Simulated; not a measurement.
# CoRu5: one candidate of a structure search, part 2 of 2

The task: take a trial cell of CoRu5 to zero force and stress.

DFT PBE, scalar-relativistic, plane waves, PAW. Earlier steps stand in the parts before.

## Step 4: Relaxation on the finer mesh

The end of the coarse run is made exact in the group found at a tolerance of 0.06 Å and reduced to its primitive cell.

Input file input.yaml:

```yaml
crystal:
  lattice:
    - [2.6937129095, 0.0, 0.0]
    - [0.0, 2.6937129095, 0.0]
    - [0.0, 0.0, 11.0547462288]
  atoms:
    - { symbol: Co, position: [0.5, 0.5, 0.5], spin: 1.35 }
    - { symbol: Ru, position: [0.0, 0.0, 0.6579899323], spin: 0.16 }
    - { symbol: Ru, position: [0.0, 0.0, 0.3420100677], spin: 0.16 }
    - { symbol: Ru, position: [0.5, 0.5, 0.172675109] }
    - { symbol: Ru, position: [0.0, 0.0, 0.0] }
    - { symbol: Ru, position: [0.5, 0.5, 0.827324891] }
basis:
  ecutwfc: 420
kpoints:
  mp_grid: { grid: [14, 14, 4] }
hamiltonian:
  xc: pbe
scf:
  occupations: { method: gaussian, width: 0.1 }
output:
  forces: true
  stress: true
  eigenvalues: true
  populations: true
magnetization:
  spin_polarized: true
relax:
  adjacent_minimum: "off"
  f_tol: 0.01
  max_steps: 80
  cell: { stress_tol: 0.05 }
```

Run with:

```sh
$ dft run input.yaml --threads 1 --pin off --max-ram 2560MiB --backend cpu --events-out ev --progress --plain --runs-dir out
```

Output:

```text
Warning: RAYON_NUM_THREADS=1 ignored (pool sized by the plan → 1); use --threads N
Engine: dft, x86_64-unknown-linux-gnu
Pseudopotentials: kind: paw
Pseudopotential: Co, paw, valence charge 17, recommended cutoff 420 eV (normal), Co.paw
Pseudopotential: Ru, paw, valence charge 16, recommended cutoff 420 eV (normal), Ru.paw
Functional definition: PBE
  parameter kappa = 0.804
  parameter beta = 0.06672455060314922
  exchange = pbe_x(kappa = kappa, mu = beta*pi^2/3)
  correlation = pbe_c(beta = beta)
Crystal: 6 atoms, lattice volume = 80.214 Å³
Basis set: ecut = 420 eV, 1625 PW (Γ), exchange–correlation on 40×40×150 points (8 copies of the dense FFT grid, shifted against one another)
Bands: 60, of which v1, the nominal top of the filled ones, is band 49 counted from 1 (48 counted from 0)
Symmetry: 16 space group operations
Space group: P4/mmm (ITA 123), of the structure as read, at distance tolerance 4.3e-5 Å
Magnetic group: BNS 123.339 (UNI 999), of the structure as read, at distance tolerance 4.3e-5 Å
k-points: 108 of 784
Non-local potential: Co, projectors of the file, l = 0: 3, l = 1: 2, l = 2: 3, l = 3: 1
Non-local potential: Ru, projectors of the file, l = 0: 3, l = 1: 2, l = 2: 2, l = 3: 1
PAW form: soft (Blöchl's): semilocal exchange-correlation on the pseudo side does not see the compensation charge
PAW one-centre angular grid: Co, 590 points (default); XC on 64 Gauss nodes
PAW one-centre angular grid: Ru, 590 points (default); XC on 64 Gauss nodes
Initial density: superposition of atomic densities (chi_scale 0.1, normalization cell)
Starting moments: Σ|m| = 1.67 μB on 3 of 6 sites
Initial wavefunctions: pseudopotential atomic-orbital guess
Functional: x = pbe(κ = 0.804, μ = 0.2195149727645171), c = pbe(β = 0.06672455060314922)
SCF iter   1: F=—  HF=-34522.227742 eV  |F-HF|=—  |Δ(HF+E_count)|=         —  Δρ=6.16e-2 (↑6.16e-2 ↓6.12e-2)  dr2=1.66e1  dr2_m=6.06e-2  M=1.483 μB ∫|m|=1.614 μB  β_m=0.30  ethr=3.10e-3  ⟨swp⟩=5.2  Hψ=39375  notcnv=0  defer=4
Mixer restart at iter 1: flushing history
preconditioner: auto → Kerker (q_TF=auto, 2.816 Å⁻¹)  [metal: Δε(μ)=0.005 eV  Ē_g=5.750 eV  σ=0.100 eV  W_gap=0.03  n_scr=28 (ndim 8)  ℏωp=29.0 eV  f_vac=0.000  D(μ)=6.84/eV (n_scr^D=84)]
spin=Collinear: Kerker preconditioning applied to the charge; magnetization (m = ρ↑ − ρ↓) channel mixes plain (no charge-response kernel on spin).
SCF iter   2: F=—  HF=-34519.847040 eV  |F-HF|=—  |Δ(HF+E_count)|=    2.38e0  Δρ=4.03e-2 (↑4.03e-2 ↓4.03e-2)  dr2=7.58e0  dr2_m=2.47e-2  M=1.469 μB ∫|m|=1.618 μB  β_m=0.57  ethr=3.10e-3  ⟨swp⟩=2.1  Hψ=20937  notcnv=0  defer=674
SCF iter   3: F=—  HF=-34518.781703 eV  |F-HF|=—  |Δ(HF+E_count)|=    1.07e0  Δρ=9.44e-3 (↑9.44e-3 ↓8.62e-3)  dr2=2.63e-1  dr2_m=4.09e-3  M=1.390 μB ∫|m|=1.627 μB  β_m=0.71  ethr=3.10e-3  ⟨swp⟩=2.0  Hψ=22539  notcnv=0  defer=674
SCF iter   4: F=—  HF=-34518.764840 eV  |F-HF|=—  |Δ(HF+E_count)|=         —  Δρ=1.22e-2 (↑6.35e-3 ↓1.22e-2)  dr2=7.58e-1  dr2_m=2.36e-2  M=1.284 μB ∫|m|=1.531 μB  β_m=0.71  ethr=2.71e-4  ⟨swp⟩=2.3  Hψ=22363  notcnv=0  defer=668
SCF iter   5: F=—  HF=-34518.745859 eV  |F-HF|=—  |Δ(HF+E_count)|=   1.90e-2  Δρ=1.02e-2 (↑1.02e-2 ↓9.57e-3)  dr2=5.16e-1  dr2_m=3.59e-4  M=1.273 μB ∫|m|=1.563 μB  β_m=0.59  ethr=2.71e-4  ⟨swp⟩=2.1  Hψ=19594  notcnv=0  defer=668
SCF iter   6: F=—  HF=-34518.732747 eV  |F-HF|=—  |Δ(HF+E_count)|=   1.31e-2  Δρ=4.48e-3 (↑3.25e-3 ↓4.48e-3)  dr2=2.95e-2  dr2_m=3.62e-4  M=1.294 μB ∫|m|=1.569 μB  β_m=0.65  ethr=2.71e-4  ⟨swp⟩=2.0  Hψ=16338  notcnv=0  defer=667
SCF iter   7: F=—  HF=-34518.740149 eV  |F-HF|=—  |Δ(HF+E_count)|=   7.40e-3  Δρ=1.66e-3 (↑1.66e-3 ↓1.61e-3)  dr2=7.71e-3  dr2_m=1.01e-3  M=1.309 μB ∫|m|=1.587 μB  β_m=0.65  ethr=3.04e-5  ⟨swp⟩=2.0  Hψ=24938  notcnv=0  defer=669
SCF iter   8: F=—  HF=-34518.739522 eV  |F-HF|=—  |Δ(HF+E_count)|=   6.27e-4  Δρ=2.46e-3 (↑3.84e-4 ↓2.46e-3)  dr2=5.33e-3  dr2_m=9.07e-4  M=1.319 μB ∫|m|=1.600 μB  β_m=0.82  ethr=7.95e-6  ⟨swp⟩=2.0  Hψ=15379  notcnv=0  defer=669
SCF iter   9: F=—  HF=-34518.740057 eV  |F-HF|=—  |Δ(HF+E_count)|=   5.35e-4  Δρ=9.59e-4 (↑9.59e-4 ↓8.43e-4)  dr2=4.08e-3  dr2_m=5.94e-6  M=1.329 μB ∫|m|=1.615 μB  β_m=0.70  ethr=5.49e-6  ⟨swp⟩=2.0  Hψ=22514  notcnv=0  defer=669
SCF iter  10: F=—  HF=-34518.739979 eV  |F-HF|=—  |Δ(HF+E_count)|=   7.82e-5  Δρ=6.27e-4 (↑6.27e-4 ↓5.30e-4)  dr2=1.59e-3  dr2_m=3.13e-6  M=1.330 μB ∫|m|=1.618 μB  β_m=0.47  ethr=4.20e-6  ⟨swp⟩=1.0  Hψ=13573  notcnv=0  defer=668
SCF iter  11: F=—  HF=-34518.739894 eV  |F-HF|=—  |Δ(HF+E_count)|=   8.55e-5  Δρ=1.27e-4 (↑1.27e-4 ↓7.15e-5)  dr2=4.67e-5  dr2_m=1.11e-6  M=1.331 μB ∫|m|=1.622 μB  β_m=0.73  ethr=1.64e-6  ⟨swp⟩=1.6  Hψ=13252  notcnv=0  defer=668
SCF iter  12: F=—  HF=-34518.739885 eV  |F-HF|=—  |Δ(HF+E_count)|=   8.88e-6  Δρ=7.81e-5 (↑1.60e-5 ↓7.81e-5)  dr2=6.87e-6  dr2_m=9.42e-7  M=1.332 μB ∫|m|=1.625 μB  β_m=0.87  ethr=4.81e-8  ⟨swp⟩=2.0  Hψ=17350  notcnv=0  defer=668
SCF iter  13: F=—  HF=-34518.739885 eV  |F-HF|=—  |Δ(HF+E_count)|=   5.63e-7  Δρ=1.20e-5 (↑1.10e-5 ↓1.20e-5)  dr2=1.65e-7  dr2_m=8.37e-8  M=1.333 μB ∫|m|=1.626 μB  β_m=0.93  ethr=7.08e-9  ⟨swp⟩=1.9  Hψ=14730  notcnv=0  defer=668
SCF iter  14: F=—  HF=-34518.739885 eV  |F-HF|=—  |Δ(HF+E_count)|=   1.64e-8  Δρ=1.26e-5 (↑3.19e-6 ↓1.26e-5)  dr2=2.61e-7  dr2_m=3.81e-8  M=1.333 μB ∫|m|=1.626 μB  β_m=0.93  ethr=1.70e-10  ⟨swp⟩=2.0  Hψ=22306  notcnv=0  defer=668
SCF iter  15: F=—  HF=-34518.739885 eV  |F-HF|=—  |Δ(HF+E_count)|=   2.17e-9  Δρ=1.08e-5 (↑2.29e-6 ↓1.08e-5)  dr2=2.12e-7  dr2_m=1.56e-8  M=1.333 μB ∫|m|=1.626 μB  β_m=0.75  ethr=1.70e-10  ⟨swp⟩=1.0  Hψ=12960  notcnv=0  defer=668
SCF iter  16: F=—  HF=-34518.739885 eV  |F-HF|=—  |Δ(HF+E_count)|=   4.90e-9  Δρ=1.58e-6 (↑1.44e-6 ↓1.58e-6)  dr2=2.16e-9  dr2_m=1.46e-9  M=1.333 μB ∫|m|=1.626 μB  β_m=0.83  ethr=1.70e-10  ⟨swp⟩=1.9  Hψ=14139  notcnv=0  defer=668
SCF iter  17: F=-34518.739885 eV  HF=-34518.739885 eV  |F-HF|=6.16e-8  |Δ(HF+E_count)|=   1.29e-9  Δρ=5.01e-6 (↑2.02e-6 ↓5.01e-6)  dr2=6.46e-8  dr2_m=1.71e-9  M=1.333 μB ∫|m|=1.626 μB  ethr=2.23e-12  ⟨swp⟩=6.9  Hψ=43465  notcnv=0
SCF 1 converged in 17 iterations: F = -34518.739885 eV  dr2 = 6.46e-8
relax step   1: F+E_penalty+E_count = -34518.73988536 eV  Δ(F+E_penalty+E_count) = +0.000e0 eV  max|allowed force component| = 8.208e-2 eV/Å  Δτ_max = 0.0000 Å  P = -0.368 GPa  Ω = 80.214 Å³  (17 SCF iters, dr2 threshold 1.00e-7 eV, accepted)
[... 24 lines left out ...]
relax step   2: F+E_penalty+E_count = -34518.74972202 eV  Δ(F+E_penalty+E_count) = -9.837e-3 eV  max|allowed force component| = 2.447e-2 eV/Å  Δτ_max = 0.0056 Å  P = +0.044 GPa  Ω = 80.018 Å³  energy of the carried Pulay correction = +1.027e-4 eV  (16 SCF iters, dr2 threshold 6.00e-7 eV, accepted)
[... 24 lines left out ...]
relax step   3: F+E_penalty+E_count = -34518.74989920 eV  Δ(F+E_penalty+E_count) = -1.772e-4 eV  max|allowed force component| = 8.157e-3 eV/Å  Δτ_max = 0.0024 Å  P = +0.059 GPa  Ω = 80.029 Å³  energy of the carried Pulay correction = +9.691e-5 eV  (20 SCF iters, dr2 threshold 9.91e-8 eV, accepted)
[... 20 lines left out ...]
relax step   4: F+E_penalty+E_count = -34518.74989401 eV  Δ(F+E_penalty+E_count) = +5.185e-6 eV  max|allowed force component| = 1.057e-3 eV/Å  Δτ_max = 0.0007 Å  P = -0.029 GPa  Ω = 80.055 Å³  energy of the carried Pulay correction = +8.355e-5 eV  (15 SCF iters, dr2 threshold 9.80e-9 eV, accepted)
[... 18 lines left out ...]
relax step   5: F+E_penalty+E_count = -34518.74980756 eV  Δ(F+E_penalty+E_count) = +8.645e-5 eV  max|allowed force component| = 1.094e-3 eV/Å  Δτ_max = 0.0000 Å  P = -0.028 GPa  Ω = 80.055 Å³  stress off target by 2.92e-2 GPa  SCF on the basis re-selected at this cell (its energy is not comparable with the rows above)  (13 SCF iters)
basis re-selected at this cell: Δ(F+E_penalty+E_count) = +8.645e-5 eV, ΔP = +0.001 GPa vs the last step (what re-selecting the basis moved, of the pressure what is left beyond the Pulay correction that the steps carried, after the strain that the cell walked since its last selection, with what the two solves' SCF thresholds leave and, on support functions, any second-order correction that the steps lacked; it is no measure of the basis error at this ecutwfc). The dense FFT grid was sized anew with the basis: this SCF ran on 18×18×75 points, the steps before it on 20×20×75, so part of this shift can come from that change (see relax.cell in the input reference). This SCF's stress stands 2.92e-2 GPa from its target on what of the cell is left free (relax.cell.stress_tol is 5.00e-2 GPa) and its largest allowed force component is 1.09e-3 eV/Å (relax.f_tol is 1.00e-2 eV/Å): within both
SCF converged after 13 iterations
Magnetization: 1.1995 μB (49.0998 up, 47.9002 down)
Absolute magnetization: 1.4618 μB (∫|ρ↑−ρ↓|, with the PAW one-centre terms)
Spin contamination: 0.1904 ħ² per cell (⟨S²⟩ above its minimum at these occupations)
Per-site moments (μB) at R_I (Å): [(1.097818977254259, 1.0666984448191636), (0.09115035085541567, 1.0666984448191636), (0.0911503508554159, 1.0666984448191636), (-0.031812343563112876, 1.104015725249575), (0.025328444498538084, 1.104015725249575), (-0.03181234356311313, 1.104015725249575)]
Free energy (F): -34518.749808 eV
Harris-Foulkes:  -34518.749808 eV  (|F-HF|=1.46e-11)
Internal energy: -34518.707810 eV  (E = F + TS)
E sigma→0 (E₀):  -34518.728809 eV
Entropy (-TS):   -0.041998 eV (-7.000 meV/atom)
Fermi energy:    22.323533 eV
--- Per-component energies (eV) ---
  E_band       = -530.150426
  E_kinetic    = 3023.319690
  E_local      = -9502.199177  (includes V_loc(G=0)·N_el)
  E_nonlocal   = 2169.624909
  E_hartree    = 3388.020386
  E_xc         = -1111.186219
  E_vxc        = -1400.565818  (∫ρ·V_xc dr)
  E_paw        = -18818.425586  (= ΣΔE_a)
  E_vpaw       = -1596.369993  (= ΣTr[D̂ρ^β])
  E_aug_tail   = -0.000964  (compensation charges beyond the density's cutoff)
  E_ewald      = -13667.860848
  E_smearing   = -0.041998  (= −TS)
  E_closure    = 0.000000  (closes the sum)
  Σ components = -34518.749808   (vs F -34518.749808, Δ=0.00e0)
--- Forces (eV/Å), atoms counted from 1 ---
  atom   1  Co    -0.00000000    -0.00000000     0.00000000
  atom   2  Ru     0.00000000     0.00000000     0.00109438
  atom   3  Ru     0.00000000     0.00000000    -0.00109438
  atom   4  Ru     0.00000000     0.00000000    -0.00001383
  atom   5  Ru    -0.00000000    -0.00000000     0.00000000
  atom   6  Ru     0.00000000     0.00000000     0.00001383
  max |Σ_I F_I| component: 1.69e-21 eV/Å
--- Stress (GPa, compression-positive) ---
       -0.029239       0.000000       0.000000
        0.000000      -0.029239       0.000000
        0.000000       0.000000      -0.025962
  P = ⅓ Tr σ = -0.0281 GPa (-0.281 kbar)
--- Band table (eV; the first three rows and the last of 216) ---
  k-point 0 ↑: bands = ["-73.3429", "-50.6602", "-50.6355", "-50.5697", "-50.5152", "-50.4611", "-36.6680", "-36.5378", "-36.5378", "-20.9671", "-20.8313", "-20.5663", "-20.4024", "-20.4024", "-20.3548", "-20.3548", "-20.3344", "-20.2573", "-20.2573", "-20.1635", "-20.1635", "-20.1317", "-20.0890", "-20.0890", "14.3225", "15.7291", "15.8266", "16.1906", "16.6262", "16.6876", "17.1462", "17.2149", "17.5483", "18.7600", "19.0875", "19.8198", "19.8198", "19.9918", "20.4846", "20.4846", "20.6414", "20.6414", "20.9111", "21.1732", "21.2104", "21.8867", "22.2739", "22.3221", "22.3221", "22.4325", "22.5846", "22.6531", "22.8824", "22.8824", "23.1898", "23.5488", "23.9056", "24.2641", "24.2641", "26.0321"]
[... 3 lines left out ...]
--- Relaxed structure (4 steps of the walk, 4 accepted, 1 SCFs on fresh bases) ---
  F+E_penalty+E_count = -34518.74980756 eV   max|allowed force component| = 1.094e-3 eV/Å   (the final SCF, on the basis selected at the relaxed cell)
  cell:  # Å, volume = 80.0549 Å³
    - [2.6764017581807877, 1.2029326953320316e-34, 0.0]
    - [1.2029326953320316e-34, 2.6764017581807877, 0.0]
    - [0.0, 0.0, 11.175968371491338]
  atoms:
    - { symbol: Co, position: [0.49999999999999994, 0.49999999999999994, 0.4999999999999999] }
    - { symbol: Ru, position: [2.7463126285971156e-35, 1.7397192287087663e-36, 0.6576814457707884] }
    - { symbol: Ru, position: [2.718384025594433e-35, -4.945690115058364e-37, 0.3423185542292114] }
    - { symbol: Ru, position: [0.49999999999999994, 0.49999999999999994, 0.1722979638617974] }
    - { symbol: Ru, position: [7.354532124039733e-36, 2.856863348816068e-36, 3.2691905963459195e-21] }
    - { symbol: Ru, position: [0.49999999999999994, 0.49999999999999994, 0.8277020361382026] }
--- Löwdin populations: 6 sites ---
  site symbol       q [e]    m [muB]
     0     Co     16.6080     1.0866
     1     Ru     16.0084     0.1005
     2     Ru     16.0084     0.1005
     3     Ru     15.9030    -0.0417
     4     Ru     15.9210     0.0276
     5     Ru     15.9030    -0.0417
  spilling = 0.006683 (of n_electrons = 97.000000)
```

Run time: 17 min. Hardware: 1 thread of Intel Xeon at 2.50GHz (Skylake/Cascade Lake), shared host; peak memory 0.95 GiB.

Relaxation path:

```
step  energy from step 1 (eV/cell)  largest force component (eV/Å)  pressure (GPa)  volume (Å³)
   1                        0.0000                          0.0821           -0.37        80.21
   2                       -0.0098                          0.0245            0.04        80.02
   3                       -0.0100                          0.0082            0.06        80.03
   4                       -0.0100                          0.0011           -0.03        80.05
   5                       -0.0099                          0.0011           -0.03        80.05
```

Step 1 is the start. Step 5 repeats the geometry before it on a plane-wave basis chosen anew for that cell, so its energy need not be comparable with the rows above.

|  | before | after | change |
| --- | --- | --- | --- |
| a (Å) | 2.694 | 2.676 | -0.6 % |
| b (Å) | 2.694 | 2.676 | -0.6 % |
| c (Å) | 11.055 | 11.176 | +1.1 % |
| volume (Å³/atom) | 13.37 | 13.34 | -0.2 % |
| shortest distance (Å) | 2.584 | 2.586 | +0.1 % |
| space group (0.01 Å) | P4/mmm | P4/mmm | same |

The run keeps the 16 symmetry operations of the start, so it could not have lowered the symmetry.

By site:

```
atom  moment in the atom's sphere (μB)  Löwdin electrons
 Co1                              1.10             16.61
 Ru2                              0.09             16.01
 Ru3                              0.09             16.01
 Ru4                             -0.03             15.90
 Ru5                              0.03             15.92
 Ru6                             -0.03             15.90
```

The Löwdin counts miss 0.65 of the 97 electrons, which the atomic orbitals do not span, so they are no charges.

## Step 5: A further run, with the input changed

Input file input.yaml:

```yaml
crystal:
  lattice:
    - [2.6764017582, 0.0, 0.0]
    - [0.0, 2.6764017582, 0.0]
    - [0.0, 0.0, 11.1759683715]
  atoms:
    - { symbol: Co, position: [0.5, 0.5, 0.5], spin: 1.35 }
    - { symbol: Ru, position: [0.0, 0.0, 0.6576814458], spin: 0.16 }
    - { symbol: Ru, position: [0.0, 0.0, 0.3423185542], spin: 0.16 }
    - { symbol: Ru, position: [0.5, 0.5, 0.1722979639] }
    - { symbol: Ru, position: [0.0, 0.0, 0.0] }
    - { symbol: Ru, position: [0.5, 0.5, 0.8277020361] }
basis:
  ecutwfc: 420
  ecutrho_ratio: 2
kpoints:
  mp_grid: { grid: [14, 14, 4] }
hamiltonian:
  xc: pbe
scf:
  occupations: { method: gaussian, width: 0.1 }
  max_iter: 100
output:
  forces: true
  eigenvalues: true
  stress: true
magnetization:
  spin_polarized: true
```

Run with:

```sh
$ dft run input.yaml --threads 1 --pin off --max-ram 2560MiB --backend cpu --events-out ev --progress --plain --runs-dir out
```

Output, cut to the lines that bear on the results:

```text
Warning: basis.ecutrho_ratio = 2 (ecutrho = 840 eV) is below the records' recommended 1680 eV
settings of this run that can trade accuracy for cost: basis.ecutrho_ratio < 4. Do not mix this run's numbers with those of runs without the same settings; the input reference describes each key
Warning: RAYON_NUM_THREADS=1 ignored (pool sized by the plan → 1); use --threads N
[...]
Pseudopotentials: kind: paw
Pseudopotential: Co, paw, valence charge 17, recommended cutoff 420 eV (normal), Co.paw
Pseudopotential: Ru, paw, valence charge 16, recommended cutoff 420 eV (normal), Ru.paw
Functional definition: PBE
[...]
Crystal: 6 atoms, lattice volume = 80.055 Å³
Basis set: ecut = 420 eV, 1585 PW (Γ), exchange–correlation on 32×32×128 points (8 copies of the dense FFT grid, shifted against one another)
Bands: 60, of which v1, the nominal top of the filled ones, is band 49 counted from 1 (48 counted from 0)
Symmetry: 16 space group operations
[...]
Free energy (F): -34518.763284 eV
[...]
E sigma→0 (E₀):  -34518.742289 eV
Entropy (-TS):   -0.041991 eV (-6.998 meV/atom)
Fermi energy:    22.323392 eV
[...]
--- Forces (eV/Å), atoms counted from 1 ---
  atom   1  Co    -0.00000000     0.00000000     0.00000000
  atom   2  Ru     0.00000000     0.00000000     0.00129993
  atom   3  Ru     0.00000000     0.00000000    -0.00129993
  atom   4  Ru     0.00000000     0.00000000    -0.00036583
  atom   5  Ru    -0.00000000     0.00000000     0.00000000
  atom   6  Ru     0.00000000     0.00000000     0.00036583
[...]
--- Stress (GPa, compression-positive) ---
        0.136419       0.000000       0.000000
        0.000000       0.136419       0.000000
        0.000000       0.000000       0.134362
  P = ⅓ Tr σ = 0.1357 GPa (1.357 kbar)
--- Band table (eV; the first three rows and the last of 216) ---
[...]
settings of this run that can trade accuracy for cost: basis.ecutrho_ratio < 4. Do not mix this run's numbers with those of runs without the same settings; the input reference describes each key
```

It took 4.5 min on 1 thread of Intel Xeon at 2.50GHz (Skylake/Cascade Lake), shared host; peak memory 1 GiB.

## Step 6: Can this result be trusted?

This run ends as converged, with warnings (cutoff below recommended). Its log warns: «basis.ecutrho_ratio = 2 (ecutrho = 840 eV) is below the records' recommended 1680 eV»

In the input, basis.ecutrho_ratio is 2. The density cutoff must be at least four times the energy cutoff of the waves.

To undo it: delete basis.ecutrho_ratio (the default then holds).

| run | ending | energy change | pressure (GPa) | gap (eV) | abs. moment (μB) | force (eV/Å) | cycles | time |
| --- | --- | --- | --- | --- | --- | --- | --- | --- |
| step 4 | converged | 0 | 0.0 | 0.00 | 1.46 | 0.00 | - | 17 min |
| altered | converged | -2.2 meV/atom | 0.1 | 0.00 | 1.48 | 0.00 | 17 | 4.5 min |

Changing the numerical grids moves the energy by -2.2 meV/atom. The log warns that the cutoff is under what these potentials recommend, so the shift holds truncation error.

## Step 7: What came out

This closing draws on all 2 parts. Changes of volume or cell count from the first structure of part 1.

| quantity | value |
| --- | --- |
| symmetry at the end (tolerance 0.05 Å) | space group P4/mmm (No. 123) |
| conventional cell | a = 2.676 Å, b = 2.676 Å, c = 11.176 Å, α = 90.00°, β = 90.00°, γ = 90.00° |
| volume | 13.34 Å³/atom |
| energy over the elements | +0.15 eV/atom |
| gap on the mesh | none (metal) |
| total moment | 1.20 μB/cell |

**Reading.** The space group P4/mmm (No. 123) is kept, and the volume per atom grows by 3.5 % from the first guess. With a positive formation energy it can't be a ground state. No finished test with a distortion of lower symmetry is shown, so the end may be a saddle point. Other magnetic orders were not searched.
